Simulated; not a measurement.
# AlIn5As6: a trial structure relaxed, part 2 of 4

Where does this trial cell of AlIn5As6 go when cell and atoms are let free?

DFT PBE, scalar-relativistic, plane waves, PAW. Earlier steps stand in the parts before.

## 3. Coarse relaxation

Input file input.yaml:

```yaml
crystal:
  lattice:
    - [4.07163111, 0.0, 0.0]
    - [-2.03581556, 3.52613598, 0.0]
    - [0.0, 0.0, 19.94683728]
  atoms:
    - { symbol: Al, position: [0.0, 0.0, 0.5] }
    - { symbol: In, position: [0.0, 0.0, 0.0] }
    - { symbol: In, position: [0.33333333, 0.66666667, 0.83333333] }
    - { symbol: In, position: [0.66666667, 0.33333333, 0.66666667] }
    - { symbol: In, position: [0.33333333, 0.66666667, 0.33333333] }
    - { symbol: In, position: [0.66666667, 0.33333333, 0.16666667] }
    - { symbol: As, position: [0.33333333, 0.66666667, 0.95833333] }
    - { symbol: As, position: [0.66666667, 0.33333333, 0.79166667] }
    - { symbol: As, position: [0.0, 0.0, 0.625] }
    - { symbol: As, position: [0.33333333, 0.66666667, 0.45833333] }
    - { symbol: As, position: [0.66666667, 0.33333333, 0.29166667] }
    - { symbol: As, position: [0.0, 0.0, 0.125] }
basis:
  ecutwfc: 420
kpoints:
  mp_grid: { grid: [6, 6, 1] }
hamiltonian:
  xc: pbe
scf:
  occupations: { method: gaussian, width: 0.1 }
  lower_state_search: "off"
output:
  forces: true
  stress: true
  eigenvalues: true
relax:
  adjacent_minimum: "off"
  f_tol: 0.04
  max_steps: 70
  cell: { stress_tol: 0.4 }
```

Command:

```sh
$ dft run input.yaml --threads 1 --pin off --max-ram 2560MiB --backend cpu --events-out ev --progress --plain --runs-dir out
```

Log:

```text
Warning: RAYON_NUM_THREADS=1 ignored (pool sized by the plan → 1); use --threads N
[... 10 set-up lines as earlier in the session ...]
Crystal: 12 atoms, lattice volume = 286.379 Å³
Basis set: ecut = 420 eV, 5539 PW (Γ), exchange–correlation on 60×60×270 points (8 copies of the dense FFT grid, shifted against one another)
Bands: 95, of which v1, the nominal top of the filled ones, is band 79 counted from 1 (78 counted from 0)
[... 2 set-up lines as earlier in the session ...]
k-points: 7 of 36 (time reversal used)
[... 10 set-up lines as earlier in the session ...]
SCF iter   1: F=—  HF=-57664.387579 eV  |F-HF|=—  |Δ(HF+E_count)|=         —  Δρ=1.63e-3  dr2=1.81e-2  ethr=1.77e-3  ⟨swp⟩=6.9  Hψ=2737  notcnv=0  defer=3
preconditioner: auto → Resta (q_TF=auto, 2.471 Å⁻¹)  ε∞=3.4  [insulator: Δε(μ)=0.676 eV  Ē_g=13.893 eV  σ=0.100 eV  W_gap=1.00  n_scr=80 (ndim 8)  ℏωp=21.7 eV  f_vac=0.049  D(μ)=0.00/eV (n_scr^D=0)  ε∞_Penn≈3.4]
SCF iter   2: F=—  HF=-57664.381381 eV  |F-HF|=—  |Δ(HF+E_count)|=   6.20e-3  Δρ=7.35e-4  dr2=3.26e-3  ethr=1.15e-5  ⟨swp⟩=2.0  Hψ=850  notcnv=0  defer=5
SCF iter   3: F=—  HF=-57664.380709 eV  |F-HF|=—  |Δ(HF+E_count)|=   6.72e-4  Δρ=2.25e-4  dr2=5.75e-4  ethr=2.06e-6  ⟨swp⟩=2.0  Hψ=766  notcnv=0  defer=5
SCF iter   4: F=—  HF=-57664.380666 eV  |F-HF|=—  |Δ(HF+E_count)|=   4.36e-5  Δρ=1.09e-4  dr2=1.13e-4  ethr=3.64e-7  ⟨swp⟩=2.0  Hψ=1081  notcnv=0  defer=5
SCF iter   5: F=—  HF=-57664.380677 eV  |F-HF|=—  |Δ(HF+E_count)|=   1.15e-5  Δρ=4.41e-5  dr2=1.03e-5  ethr=7.17e-8  ⟨swp⟩=2.0  Hψ=707  notcnv=0  defer=5
SCF iter   6: F=—  HF=-57664.380809 eV  |F-HF|=—  |Δ(HF+E_count)|=   1.32e-4  Δρ=1.63e-5  dr2=2.07e-6  ethr=6.54e-9  ⟨swp⟩=2.0  Hψ=1169  notcnv=0  defer=5
SCF iter   7: F=—  HF=-57664.380810 eV  |F-HF|=—  |Δ(HF+E_count)|=   6.86e-7  Δρ=6.14e-6  dr2=1.28e-7  ethr=1.31e-9  ⟨swp⟩=2.0  Hψ=1158  notcnv=0  defer=5
SCF iter   8: F=-57664.380810 eV  HF=-57664.380810 eV  |F-HF|=2.41e-8  |Δ(HF+E_count)|=   2.60e-7  Δρ=1.79e-6  dr2=4.34e-8  ethr=6.33e-11  ⟨swp⟩=10.3  Hψ=2986  notcnv=0
SCF 1 converged in 8 iterations: F = -57664.380810 eV  dr2 = 4.34e-8
relax step   1: F+E_penalty+E_count = -57664.38081031 eV  Δ(F+E_penalty+E_count) = +0.000e0 eV  max|allowed force component| = 1.542e0 eV/Å  Δτ_max = 0.0000 Å  P = +14.249 GPa  Ω = 286.379 Å³  (8 SCF iters, dr2 threshold 1.00e-7 eV, accepted)
Crystal: 12 atoms, lattice volume = 330.583 Å³
Basis set: ecut = 420 eV, 6447 PW (Γ), exchange–correlation on 60×60×270 points (8 copies of the dense FFT grid, shifted against one another)
Initial density: handed on by an earlier stage of this run
Initial wavefunctions: those handed on with the density
iter 1 solved again at ethr=1.50e-4 eV; its pass at ethr=3.10e-3 eV (dr2=2.36e-1 eV) is discarded
SCF iter   1: F=—  HF=-57666.614977 eV  |F-HF|=—  |Δ(HF+E_count)|=         —  Δρ=6.98e-3  dr2=2.40e-1  ethr=1.50e-4  ⟨swp⟩=2.3  Hψ=3881  notcnv=0
preconditioner: auto → LDOS  [insulator: Δε(μ)=0.905 eV  Ē_g=13.273 eV  σ=0.100 eV  W_gap=0.55  n_scr=82 (ndim 8)  ℏωp=20.2 eV  f_vac=0.115  D(μ)=0.79/eV (n_scr^D=4)  ε∞_Penn≈3.3  β→1.0]
SCF iter   2: F=—  HF=-57666.637481 eV  |F-HF|=—  |Δ(HF+E_count)|=   2.25e-2  Δρ=3.47e-3  dr2=1.29e-1  ethr=1.50e-4  ⟨swp⟩=3.9  Hψ=1334  notcnv=0  defer=1
SCF iter   3: F=—  HF=-57666.608211 eV  |F-HF|=—  |Δ(HF+E_count)|=   2.93e-2  Δρ=1.28e-3  dr2=2.90e-2  ethr=8.16e-5  ⟨swp⟩=2.6  Hψ=1329  notcnv=0  defer=18
SCF iter   4: F=—  HF=-57666.602090 eV  |F-HF|=—  |Δ(HF+E_count)|=   6.12e-3  Δρ=3.62e-4  dr2=1.39e-3  ethr=1.83e-5  ⟨swp⟩=2.0  Hψ=1094  notcnv=0  defer=19
SCF iter   5: F=—  HF=-57666.601666 eV  |F-HF|=—  |Δ(HF+E_count)|=   4.24e-4  Δρ=1.08e-4  dr2=6.75e-5  ethr=8.78e-7  ⟨swp⟩=2.0  Hψ=1043  notcnv=0  defer=19
SCF iter   6: F=—  HF=-57666.601698 eV  |F-HF|=—  |Δ(HF+E_count)|=   3.12e-5  Δρ=4.50e-5  dr2=1.89e-5  ethr=4.27e-8  ⟨swp⟩=2.0  Hψ=1177  notcnv=0  defer=23
SCF iter   7: F=-57666.601694 eV  HF=-57666.601694 eV  |F-HF|=5.54e-8  |Δ(HF+E_count)|=   3.40e-6  Δρ=1.24e-5  dr2=5.10e-7  ethr=7.59e-10  ⟨swp⟩=9.0  Hψ=3967  notcnv=0
SCF 2 converged in 7 iterations: F = -57666.601694 eV  dr2 = 5.10e-7
relax step   2: F+E_penalty+E_count = -57666.60169410 eV  Δ(F+E_penalty+E_count) = -2.221e0 eV  max|allowed force component| = 1.910e-1 eV/Å  Δτ_max = 0.1386 Å  P = +1.998 GPa  Ω = 330.583 Å³  energy of the carried Pulay correction = -1.070e-2 eV  (7 SCF iters, dr2 threshold 1.20e-6 eV, accepted)
Crystal: 12 atoms, lattice volume = 339.092 Å³
Basis set: ecut = 420 eV, 6557 PW (Γ), exchange–correlation on 60×60×270 points (8 copies of the dense FFT grid, shifted against one another)
iter 1 solved again at ethr=3.15e-5 eV; its pass at ethr=3.10e-3 eV (dr2=4.97e-2 eV) is discarded
SCF iter   1: F=—  HF=-57666.701432 eV  |F-HF|=—  |Δ(HF+E_count)|=         —  Δρ=4.19e-3  dr2=4.98e-2  ethr=3.15e-5  ⟨swp⟩=1.3  Hψ=3405  notcnv=0
preconditioner: auto → LDOS  [insulator: Δε(μ)=0.824 eV  Ē_g=13.152 eV  σ=0.100 eV  W_gap=0.51  n_scr=82 (ndim 8)  ℏωp=20.0 eV  f_vac=0.095  D(μ)=0.65/eV (n_scr^D=2)  ε∞_Penn≈3.3  β→1.0]
SCF iter   2: F=—  HF=-57666.705363 eV  |F-HF|=—  |Δ(HF+E_count)|=   3.93e-3  Δρ=2.14e-3  dr2=6.75e-2  ethr=3.15e-5  ⟨swp⟩=3.0  Hψ=1317  notcnv=0
SCF iter   3: F=—  HF=-57666.693620 eV  |F-HF|=—  |Δ(HF+E_count)|=   1.17e-2  Δρ=5.95e-4  dr2=7.21e-3  ethr=3.15e-5  ⟨swp⟩=2.1  Hψ=1117  notcnv=0  defer=2
SCF iter   4: F=—  HF=-57666.692672 eV  |F-HF|=—  |Δ(HF+E_count)|=   9.47e-4  Δρ=2.41e-4  dr2=7.52e-4  ethr=4.56e-6  ⟨swp⟩=2.0  Hψ=851  notcnv=0  defer=2
SCF iter   5: F=—  HF=-57666.692508 eV  |F-HF|=—  |Δ(HF+E_count)|=   1.65e-4  Δρ=5.48e-5  dr2=9.21e-6  ethr=4.76e-7  ⟨swp⟩=2.0  Hψ=1174  notcnv=0  defer=2
SCF iter   6: F=-57666.692509 eV  HF=-57666.692509 eV  |F-HF|=3.02e-7  |Δ(HF+E_count)|=   1.19e-6  Δρ=2.13e-5  dr2=1.05e-6  ethr=7.59e-10  ⟨swp⟩=9.6  Hψ=3419  notcnv=0
SCF 3 converged in 6 iterations: F = -57666.692509 eV  dr2 = 1.05e-6
relax step   3: F+E_penalty+E_count = -57666.69250932 eV  Δ(F+E_penalty+E_count) = -9.082e-2 eV  max|allowed force component| = 6.019e-2 eV/Å  Δτ_max = 0.0804 Å  P = +0.515 GPa  Ω = 339.092 Å³  energy of the carried Pulay correction = -1.258e-2 eV  (6 SCF iters, dr2 threshold 1.20e-6 eV, accepted)
Crystal: 12 atoms, lattice volume = 342.321 Å³
Basis set: ecut = 420 eV, 6701 PW (Γ), exchange–correlation on 60×60×270 points (8 copies of the dense FFT grid, shifted against one another)
iter 1 solved again at ethr=7.04e-7 eV; its pass at ethr=3.10e-3 eV (dr2=1.11e-3 eV) is discarded
SCF iter   1: F=—  HF=-57666.698037 eV  |F-HF|=—  |Δ(HF+E_count)|=         —  Δρ=4.71e-4  dr2=1.04e-3  ethr=7.04e-7  ⟨swp⟩=3.3  Hψ=3745  notcnv=0
preconditioner: auto → LDOS  [insulator: Δε(μ)=0.811 eV  Ē_g=13.116 eV  σ=0.100 eV  W_gap=0.52  n_scr=82 (ndim 8)  ℏωp=19.9 eV  f_vac=0.094  D(μ)=0.68/eV (n_scr^D=4)  ε∞_Penn≈3.3  β→1.0]
SCF iter   2: F=—  HF=-57666.698004 eV  |F-HF|=—  |Δ(HF+E_count)|=   3.23e-5  Δρ=2.05e-4  dr2=4.84e-4  ethr=6.58e-7  ⟨swp⟩=2.0  Hψ=1212  notcnv=0
SCF iter   3: F=—  HF=-57666.697933 eV  |F-HF|=—  |Δ(HF+E_count)|=   7.14e-5  Δρ=8.01e-5  dr2=1.42e-4  ethr=3.06e-7  ⟨swp⟩=2.0  Hψ=1219  notcnv=0
SCF iter   4: F=—  HF=-57666.697907 eV  |F-HF|=—  |Δ(HF+E_count)|=   2.60e-5  Δρ=2.46e-5  dr2=6.91e-6  ethr=8.98e-8  ⟨swp⟩=2.0  Hψ=911  notcnv=0
SCF iter   5: F=-57666.697905 eV  HF=-57666.697905 eV  |F-HF|=1.89e-7  |Δ(HF+E_count)|=   1.97e-6  Δρ=6.39e-6  dr2=2.93e-7  ethr=4.80e-10  ⟨swp⟩=5.9  Hψ=3400  notcnv=0
SCF 4 converged in 5 iterations: F = -57666.697905 eV  dr2 = 2.93e-7
relax step   4: F+E_penalty+E_count = -57666.69790483 eV  Δ(F+E_penalty+E_count) = -5.396e-3 eV  max|allowed force component| = 2.736e-2 eV/Å  Δτ_max = 0.0081 Å  P = +0.021 GPa  Ω = 342.321 Å³  energy of the carried Pulay correction = -1.329e-2 eV  (5 SCF iters, dr2 threshold 7.59e-7 eV, accepted)
Basis set: ecut = 420 eV, 6701 PW (Γ), exchange–correlation on 60×60×288 points (8 copies of the dense FFT grid, shifted against one another)
Initial wavefunctions: pseudopotential atomic-orbital guess (no wavefunctions were taken with the density)
iter 1 solved again at ethr=4.15e-7 eV; its pass at ethr=3.10e-3 eV (dr2=6.56e-4 eV) is discarded
SCF iter   1: F=—  HF=-57666.712812 eV  |F-HF|=—  |Δ(HF+E_count)|=         —  Δρ=2.16e-4  dr2=2.43e-5  ethr=4.15e-7  ⟨swp⟩=2.7  Hψ=3884  notcnv=0
preconditioner: auto → LDOS  [insulator: Δε(μ)=0.822 eV  Ē_g=13.117 eV  σ=0.100 eV  W_gap=0.52  n_scr=82 (ndim 8)  ℏωp=19.9 eV  f_vac=0.091  D(μ)=0.69/eV (n_scr^D=4)  ε∞_Penn≈3.3  β→1.0]
SCF iter   2: F=—  HF=-57666.713226 eV  |F-HF|=—  |Δ(HF+E_count)|=   4.15e-4  Δρ=7.29e-5  dr2=1.42e-5  ethr=1.54e-8  ⟨swp⟩=2.0  Hψ=1219  notcnv=0
SCF iter   3: F=—  HF=-57666.713216 eV  |F-HF|=—  |Δ(HF+E_count)|=   9.96e-6  Δρ=1.98e-5  dr2=2.56e-6  ethr=8.99e-9  ⟨swp⟩=2.0  Hψ=1219  notcnv=0
SCF iter   4: F=—  HF=-57666.713378 eV  |F-HF|=—  |Δ(HF+E_count)|=   1.61e-4  Δρ=6.88e-6  dr2=6.35e-7  ethr=1.62e-9  ⟨swp⟩=2.0  Hψ=1009  notcnv=0
SCF iter   5: F=—  HF=-57666.713378 eV  |F-HF|=—  |Δ(HF+E_count)|=   7.37e-8  Δρ=1.59e-6  dr2=1.10e-8  ethr=4.02e-10  ⟨swp⟩=3.0  Hψ=1009  notcnv=0
SCF iter   6: F=-57666.713378 eV  HF=-57666.713378 eV  |F-HF|=1.73e-9  |Δ(HF+E_count)|=   1.39e-8  Δρ=4.65e-7  dr2=2.59e-9  ethr=4.86e-12  ⟨swp⟩=5.4  Hψ=2192  notcnv=0
SCF 5 converged in 6 iterations: F = -57666.713378 eV  dr2 = 2.59e-9
relax step   5: F+E_penalty+E_count = -57666.71337756 eV  Δ(F+E_penalty+E_count) = -1.547e-2 eV  max|allowed force component| = 2.733e-2 eV/Å  Δτ_max = 0.0000 Å  P = +0.049 GPa  Ω = 342.321 Å³  stress off target by 1.11e-1 GPa  SCF on the basis re-selected at this cell (its energy is not comparable with the rows above)  (6 SCF iters)
basis re-selected at this cell: Δ(F+E_penalty+E_count) = -1.547e-2 eV, ΔP = +0.028 GPa vs the last step (what re-selecting the basis moved, of the pressure what is left beyond the Pulay correction that the steps carried, after the strain that the cell walked since its last selection, with what the two solves' SCF thresholds leave and, on support functions, any second-order correction that the steps lacked; it is no measure of the basis error at this ecutwfc). The dense FFT grid was sized anew with the basis: this SCF ran on 30×30×144 points, the steps before it on 30×30×135, so part of this shift can come from that change (see relax.cell in the input reference). This SCF's stress stands 1.11e-1 GPa from its target on what of the cell is left free (relax.cell.stress_tol is 4.00e-1 GPa) and its largest allowed force component is 2.73e-2 eV/Å (relax.f_tol is 4.00e-2 eV/Å): within both
SCF converged after 6 iterations
Free energy (F): -57666.713378 eV
Harris-Foulkes:  -57666.713378 eV  (|F-HF|=1.73e-9)
Internal energy: -57666.709909 eV  (E = F + TS)
E sigma→0 (E₀):  -57666.711643 eV
Entropy (-TS):   -0.003469 eV (-0.289 meV/atom)
Fermi energy:    6.932694 eV
--- Per-component energies (eV) ---
  E_band       = -1934.894760
  E_kinetic    = 1852.205822
  E_local      = -19764.022560  (includes V_loc(G=0)·N_el)
  E_nonlocal   = -2177.115458
  E_hartree    = 9641.809897
  E_xc         = -1587.868397
  E_vxc        = -996.260641  (∫ρ·V_xc dr)
  E_paw        = -32256.090418  (= ΣΔE_a)
  E_vpaw       = -133.323177  (= ΣTr[D̂ρ^β])
  E_aug_tail   = 0.000178  (compensation charges beyond the density's cutoff)
  E_ewald      = -13375.628974
  E_smearing   = -0.003469  (= −TS)
  E_closure    = -0.000000  (closes the sum)
  Σ components = -57666.713378   (vs F -57666.713378, Δ=0.00e0)
--- Forces (eV/Å), atoms counted from 1 ---
  atom   1  Al     0.00000000     0.00000000    -0.01180502
  atom   2  In     0.00000000     0.00000000    -0.00658184
  atom   3  In     0.00000000     0.00000000    -0.00322799
  atom   4  In     0.00000000     0.00000000     0.00512217
  atom   5  In     0.00000000     0.00000000     0.00373744
  atom   6  In     0.00000000     0.00000000     0.00014317
  atom   7  As     0.00000000    -0.00000000     0.00573585
  atom   8  As     0.00000000    -0.00000000    -0.00053172
  atom   9  As    -0.00000000    -0.00000000    -0.02022280
  atom  10  As    -0.00000000    -0.00000000     0.02732653
  atom  11  As     0.00000000    -0.00000000    -0.00496747
  atom  12  As     0.00000000    -0.00000000     0.00526554
  max |Σ_I F_I| component: 6.12e-6 eV/Å
--- Stress (GPa, compression-positive) ---
        0.017872       0.000000       0.000000
       -0.000000       0.017872       0.000000
        0.000000       0.000000       0.110873
  P = ⅓ Tr σ = 0.0489 GPa (0.489 kbar)
--- Band table (eV; the first three rows and the last of 7) ---
  k-point 0: bands = ["-28.0079", "-28.0013", "-28.0013", "-27.9951", "-27.9951", "-27.9934", "-27.9913", "-27.9903", "-27.9903", "-27.9881", "-27.9881", "-27.9838", "-27.9838", "-27.9815", "-27.9815", "-27.9767", "-27.9732", "-27.9732", "-27.9665", "-27.9665", "-27.9425", "-27.9383", "-27.9383", "-27.9312", "-27.9312", "-27.9246", "-27.9246", "-27.9047", "-27.9038", "-27.9038", "-7.4514", "-7.4262", "-7.3995", "-7.3776", "-7.3645", "-7.3645", "-7.3536", "-7.3536", "-7.3454", "-7.3454", "-7.3450", "-7.3311", "-7.3311", "-7.3040", "-7.3040", "-7.2648", "-7.2648", "-7.2607", "-7.2607", "-7.2540", "-7.2540", "-7.2369", "-7.2369", "-7.2105", "-7.2105", "-4.6365", "-4.3990", "-4.3541", "-3.7724", "-3.7391", "-3.3350", "1.4043", "2.2686", "2.4239", "4.3122", "4.5501", "5.7030", "5.7030", "6.1545", "6.1545", "6.2573", "6.2573", "6.5658", "6.5658", "6.6478", "6.6857", "6.6857", "6.8077", "6.9292", "6.9292", "7.7511", "7.9921", "8.0627", "8.1093", "8.2352", "10.6343", "10.6343", "10.7740", "10.9890", "11.0391", "11.0391", "11.2986", "11.2986", "11.3566", "11.4182"]
  k-point 1: bands = ["-28.0078", "-28.0013", "-28.0013", "-27.9951", "-27.9950", "-27.9933", "-27.9913", "-27.9903", "-27.9902", "-27.9881", "-27.9880", "-27.9838", "-27.9837", "-27.9815", "-27.9814", "-27.9767", "-27.9733", "-27.9732", "-27.9665", "-27.9664", "-27.9425", "-27.9384", "-27.9383", "-27.9312", "-27.9311", "-27.9246", "-27.9245", "-27.9046", "-27.9038", "-27.9038", "-7.4642", "-7.4420", "-7.4182", "-7.3979", "-7.3832", "-7.3557", "-7.3509", "-7.3440", "-7.3411", "-7.3349", "-7.3343", "-7.3234", "-7.3209", "-7.3014", "-7.2937", "-7.2714", "-7.2649", "-7.2647", "-7.2590", "-7.2578", "-7.2523", "-7.2414", "-7.2356", "-7.2146", "-7.2093", "-4.4128", "-4.1848", "-4.1416", "-3.5914", "-3.5672", "-3.1894", "1.4962", "2.2183", "2.3826", "3.7029", "3.9445", "4.5193", "4.7295", "4.8270", "5.2211", "5.3639", "5.7351", "5.7359", "5.9566", "5.9641", "6.1586", "6.4984", "6.5408", "6.6407", "8.2678", "8.6921", "8.8901", "9.2006", "9.2640", "9.2915", "9.7619", "10.5456", "10.7136", "10.9827", "11.0951", "11.1143", "11.4063", "11.4151", "11.5158", "11.7972"]
  k-point 2: bands = ["-28.0077", "-28.0014", "-28.0012", "-27.9951", "-27.9947", "-27.9932", "-27.9912", "-27.9904", "-27.9902", "-27.9882", "-27.9880", "-27.9838", "-27.9835", "-27.9815", "-27.9813", "-27.9766", "-27.9733", "-27.9731", "-27.9665", "-27.9663", "-27.9424", "-27.9385", "-27.9383", "-27.9312", "-27.9309", "-27.9246", "-27.9243", "-27.9045", "-27.9039", "-27.9038", "-7.4945", "-7.4743", "-7.4540", "-7.4400", "-7.4244", "-7.3413", "-7.3406", "-7.3281", "-7.3277", "-7.3180", "-7.3162", "-7.3095", "-7.3028", "-7.2886", "-7.2835", "-7.2751", "-7.2727", "-7.2627", "-7.2599", "-7.2538", "-7.2482", "-7.2469", "-7.2305", "-7.2208", "-7.2045", "-3.8470", "-3.6643", "-3.5865", "-3.2376", "-3.1344", "-2.9064", "1.4936", "1.7352", "1.8615", "2.1942", "2.6166", "2.7414", "3.8181", "4.1902", "4.6585", "4.8515", "5.1901", "5.2010", "5.3315", "5.7117", "5.7601", "5.8056", "5.9118", "6.2135", "8.1762", "8.6576", "8.8545", "9.0403", "9.1697", "9.3931", "9.5948", "9.6366", "10.8896", "11.3741", "11.4650", "11.5904", "11.6894", "12.0906", "12.3397", "12.4820"]
  k-point 6: bands = ["-28.0076", "-28.0014", "-28.0013", "-27.9949", "-27.9948", "-27.9931", "-27.9911", "-27.9903", "-27.9903", "-27.9882", "-27.9881", "-27.9836", "-27.9836", "-27.9814", "-27.9813", "-27.9765", "-27.9733", "-27.9732", "-27.9664", "-27.9663", "-27.9423", "-27.9384", "-27.9383", "-27.9310", "-27.9309", "-27.9244", "-27.9244", "-27.9044", "-27.9039", "-27.9038", "-7.4956", "-7.4888", "-7.4744", "-7.4645", "-7.4488", "-7.3313", "-7.3285", "-7.3230", "-7.3193", "-7.3145", "-7.3075", "-7.3059", "-7.2927", "-7.2865", "-7.2776", "-7.2737", "-7.2683", "-7.2674", "-7.2595", "-7.2594", "-7.2536", "-7.2413", "-7.2388", "-7.2150", "-7.2125", "-3.2021", "-3.0375", "-2.9213", "-2.9153", "-2.9013", "-2.8712", "1.5080", "1.5331", "1.5481", "1.5684", "1.5829", "1.7687", "3.6432", "3.7627", "3.8208", "3.9842", "4.0457", "4.0822", "4.9131", "4.9665", "4.9940", "5.2962", "5.3351", "5.4283", "9.1129", "9.1488", "9.3021", "10.0366", "10.1234", "10.3991", "10.9560", "11.0005", "11.0385", "11.8412", "11.8878", "11.9175", "12.2436", "12.3382", "12.4719", "12.9577"]
--- Relaxed structure (4 steps of the walk, 4 accepted, 1 SCFs on fresh bases) ---
  F+E_penalty+E_count = -57666.71337756 eV   max|allowed force component| = 2.733e-2 eV/Å   (the final SCF, on the basis selected at the relaxed cell)
  cell:  # Å, volume = 342.3211 Å³
    - [4.322174733686459, 3.0643844288377432e-9, 2.945248993789529e-17]
    - [-2.1610873694970647, 3.7431131174355223, -6.745835696885882e-18]
    - [1.442871438878332e-16, 4.514401217913038e-17, 21.159155897137452]
  atoms:
    - { symbol: Al, position: [8.027279130258001e-20, 2.456365947294508e-20, 0.5002346708254332] }
    - { symbol: In, position: [1.9991395883797274e-20, 6.1174132967120966e-21, 5.844318227238793e-5] }
    - { symbol: In, position: [0.3333333333333333, 0.6666666666666666, 0.8301552993525046] }
    - { symbol: In, position: [0.6666666666666667, 0.3333333333333333, 0.660576551324729] }
    - { symbol: In, position: [0.3333333333333333, 0.6666666666666666, 0.339808105851809] }
    - { symbol: In, position: [0.6666666666666667, 0.3333333333333333, 0.1699058946002996] }
    - { symbol: As, position: [0.3333333333333333, 0.6666666666666666, 0.9563751866274831] }
    - { symbol: As, position: [0.6666666666666667, 0.3333333333333333, 0.7867080672499898] }
    - { symbol: As, position: [-2.6457314853490693e-18, -8.095999429992474e-19, 0.6172654241684368] }
    - { symbol: As, position: [0.3333333333333333, 0.6666666666666666, 0.4667172531389915] }
    - { symbol: As, position: [0.6666666666666667, 0.3333333333333333, 0.2959992022929137] }
    - { symbol: As, position: [4.0907659539915515e-19, 1.2517838267090393e-19, 0.12619590138513817] }
```

Wall time 1.7 min (1 thread of Intel Xeon Platinum 8375C at 2.90GHz (Ice Lake), shared host); peak memory 0.73 GiB.

The steps of the relaxation:

```
step  E - E(step 1) (eV/cell)  largest force component (eV/Å)  pressure (GPa)  volume (Å³)
   1                   0.0000                          1.5418           14.25       286.38
   2                  -2.2209                          0.1910            2.00       330.58
   3                  -2.3117                          0.0602            0.52       339.09
   4                  -2.3171                          0.0274            0.02       342.32
   5                  -2.3326                          0.0273            0.05       342.32
```

Step 1 is the start. Step 5 repeats the geometry before it on a plane-wave basis chosen anew for that cell, so its energy need not be comparable with the rows above.

|  | before | after | change |
| --- | --- | --- | --- |
| a (Å) | 4.072 | 4.322 | +6.2 % |
| b (Å) | 4.072 | 4.322 | +6.2 % |
| c (Å) | 19.947 | 21.159 | +6.1 % |
| volume (Å³/atom) | 23.86 | 28.53 | +19.5 % |
| shortest distance (Å) | 2.493 | 2.476 | -0.7 % |
| space group (0.01 Å) | P3m1 | P3m1 | same |

Forces and stress were held to the start's 6 operations: a distortion of lower symmetry was not tested.

(Continued in part 3 of 4.)
